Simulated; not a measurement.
# SiPdPt3: the cost of one run

Program: an electronic-structure code. Level of theory: DFT PBE, scalar-relativistic, plane waves, PAW. These are calculated values, not measurements.

## Step 1: The structure to begin with

It takes space group Pm-3m (No. 221, cubic). The conventional cell has a = 4.270 Å, b = 4.270 Å, c = 4.270 Å, α = 90.00°, β = 90.00°, γ = 90.00°. Si (site symmetry m-3m) is surrounded by 6 Pt at 2.14 Å. Around Pd (site symmetry m-3m) lie 12 Pt at 3.02 Å. Pt (site symmetry 4/mmm) has 2 Si at 2.14 Å as nearest neighbours.

Structure file:

```
Si Pd Pt
1.0
     4.27048    0.00000    0.00000
     0.00000    4.27048    0.00000
     0.00000    0.00000    4.27048
Si Pd Pt
1 1 3
Cartesian
  0.0000 0.0000 0.0000
  2.1352 2.1352 2.1352
  0.0000 0.0000 2.1352
  0.0000 2.1352 0.0000
  2.1352 0.0000 0.0000
```

A structure generator made this guess: species swapped into a database cell of TaAgO3 (Pm-3m, No. 221), with Si on the Ta sites, Pd on the Ag sites and Pt on the O sites. The dimensions are guesses.

## Step 2: The guess as it stands, on a coarse mesh

File input.yaml:

```yaml
crystal:
  lattice:
    - [4.27047505, 0.0, 0.0]
    - [0.0, 4.27047505, 0.0]
    - [0.0, 0.0, 4.27047505]
  atoms:
    - { symbol: Si, position: [0.0, 0.0, 0.0] }
    - { symbol: Pd, position: [0.5, 0.5, 0.5] }
    - { symbol: Pt, position: [0.0, 0.0, 0.5] }
    - { symbol: Pt, position: [0.0, 0.5, 0.0] }
    - { symbol: Pt, position: [0.5, 0.0, 0.0] }
basis:
  ecutwfc: 420
kpoints:
  mp_grid: { grid: [4, 4, 4] }
hamiltonian:
  xc: pbe
scf:
  occupations: { method: gaussian, width: 0.1 }
  lower_state_search: "off"
output:
  forces: true
  stress: true
  eigenvalues: true
```

On the command line:

```sh
$ dft run input.yaml --threads 1 --pin off --max-ram 2560MiB --backend cpu --events-out ev --progress --plain --runs-dir out
```

What time and memory should one allow on 1 thread of Intel Xeon 6975P-C (Granite Rapids), shared host?

About 1.2 s, with a peak of 0.4 GiB.
